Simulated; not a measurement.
**Ga, 2 atoms: phonons on a GPU**

Wanted: the phonons of Ga in a cell of 2 atoms at the typed geometry; the run's time is noted too.

Computed with an electronic-structure code early development (run time, phonons, PBE, PAW, unless a step's input says otherwise).

### Step 1. Starting point

Symmetry: Fd-3m, No. 227, cubic system. The conventional cell has a = 5.881 Å, b = 5.881 Å, c = 5.881 Å, α = 90.00°, β = 90.00°, γ = 90.00°. Ga (site symmetry -43m) has 4 Ga at 2.55 Å as nearest neighbours.

Coordinates:

```
Ga
1.0
     0.00000    2.94073    2.94073
     2.94073    0.00000    2.94073
     2.94073    2.94073    0.00000
Ga
2
Direct
  0.00000 0.00000 0.00000
  0.25000 0.25000 0.25000
```

### Step 2. The run

input.yaml reads:

```yaml
crystal:
  lattice:
    - [0.00000, 2.94073, 2.94073]
    - [2.94073, 0.00000, 2.94073]
    - [2.94073, 2.94073, 0.00000]
  atoms:
    - { symbol: Ga, position: [0, 0, 0] }
    - { symbol: Ga, position: [0.25, 0.25, 0.25] }
kpoints:
  mp_grid: { grid: [4, 4, 4], shift: [0, 0, 0] }
hamiltonian:
  xc: pbe
  dispersion: none
  pseudopotentials: { kind: paw, accuracy: standard }
magnetization: { spin_polarized: false }
scf:
  occupations: { method: fermi_dirac, width: 0.1 eV }
phonons: { method: dfpt, qmesh: [2, 2, 2] }
```

Launch:

```console
$ dft run input --backend cuda --devices 1 --threads 11 --events-out ev
```

The file ev holds the program's event stream: a line an event, wall_s in seconds from launch. This is an excerpt: events on set-up of hardware, phases and memory, routine notices, empty fields, the tables of k points, levels and occupations and some bookkeeping fields are left out, and numbers are rounded. The stream was stored slimmed: long arrays are kept only as their count, sum of squares and largest size, and of events that repeat many times not all were kept.

ev (excerpt; [...] marks lines left out):

```text
{"event":"step_started","wall_s":0.001,"data":{"kind":"phonons"}}
{"event":"scf_started","wall_s":1.152,"data":{"index":0,"role":"production"}}
{"event":"scf_iter","wall_s":1.590,"data":{"iter":1,"output_side_evaluated":false,"harris_foulkes_ev":-7562.344887,"e_count_term_ev":0.0,"delta":0.02256,"dr2_ev":0.184789,"dr2_onsite_ev":0.002515,"dr2_onsite_gated":true,"dr2_pauli_tau_gated":false,"ethr_ev":0.000502,"mixer_reset":false}}
[...]
[... left out: 1 scf_iter ...]
[...]
{"event":"phonons/perturbation","wall_s":4.525,"data":{"perturbation":1,"n_perturbations":1,"site":0,"alpha":0}}
[...]
{"event":"phonons/qpoint","wall_s":6.423,"data":{"list":"mesh","iq":2,"n_q":3,"q_frac":[0.0,0.0,-0.5],"n_pairs":24}}
{"event":"nscf","wall_s":6.434,"data":{"n_k":8,"n_bands":17,"n_guard_bands":0,"n_alloc":8,"k_batch":1}}
{"event":"nscf","wall_s":8.039,"data":{"n_k":48,"n_bands":0,"n_guard_bands":0,"n_alloc":2,"k_batch":24}}
{"event":"phonons/perturbation","wall_s":8.203,"data":{"perturbation":1,"n_perturbations":1,"site":0,"alpha":0,"n_pairs":24}}
[...]
{"event":"phonons/qpoint","wall_s":11.539,"data":{"list":"mesh","iq":3,"n_q":3,"q_frac":[0.0,-0.5,-0.5],"n_pairs":18}}
{"event":"nscf","wall_s":11.552,"data":{"n_k":36,"n_bands":0,"n_guard_bands":0,"n_alloc":2,"k_batch":18}}
{"event":"phonons/perturbation","wall_s":11.638,"data":{"perturbation":1,"n_perturbations":2,"site":0,"alpha":0,"n_pairs":13}}
{"event":"phonons/perturbation","wall_s":13.597,"data":{"perturbation":2,"n_perturbations":2,"site":0,"alpha":1,"n_pairs":18}}
[...]
{"event":"finished","wall_s":15.862,"data":{"n_iterations":15,"converged":true,"free_energy_ev":-7562.324819,"memory":{"peak_rss_gib":2.322021}}}
{"event":"device_alloc_peak","wall_s":15.890,"data":{"alloc_peak_gib":[1.656852]}}
{"event":"step_finished","wall_s":15.890,"data":{"kind":"phonons"}}
```

Wall time 17 s (1 × NVIDIA GB300 with 11 threads of Arm Neoverse V2 (Grace), shared host); peak host memory 2.3 GiB. GPU memory at its peak: 1.7 GiB.

### Step 3. Derived from the events

Residual in the first SCF:

(pass, log10 dr2): (1, -0.7), (2, -1.4), (3, -1.9), (4, -2.9), (5, -2.7), (6, -3.5), (7, -3.3), (9, -5.4), (10, -6.4), (11, -8.9), (12, -8.1), (13, -9.3), (14, -10.0), (15, -11.0)

The clock, by part of the run:

```csv
stage,seconds,share (%)
start-up,1.2,7
first SCF,3,19
all after it,12,74
```

Frequencies in cm⁻¹ (negative: imaginary), by wave vector in fractions of the reciprocal vectors:

- q = (0.000, 0.000, 0.000): 0, 0, 0, 165, 165, 165
- q = (0.000, 0.000, -0.500): -18, -18, 45, 151, 181, 181
- q = (0.000, -0.500, -0.500): -17, -17, 129, 129, 187, 187

### Step 4. Summary of results

```
                                   quantity                                                                            value
             time per pass of the first SCF                                                                            0.2 s
electrons solved for (cell of the last SCF)                                                                               26
                          SCF passes in all                                                                               15
                          highest frequency                                                                         187 cm⁻¹
           imaginary modes (beyond 5i cm⁻¹)                                                          4, the largest 18i cm⁻¹
                                  wall time  17 s (1 × NVIDIA GB300 with 11 threads of Arm Neoverse V2 (Grace), shared host)
```

What this shows: Of the time up to the last event, 74 % went to the work after the first SCF. Imaginary modes (4) show that the energy falls along them: the cell as typed is not at a minimum, or the mesh is too coarse. 
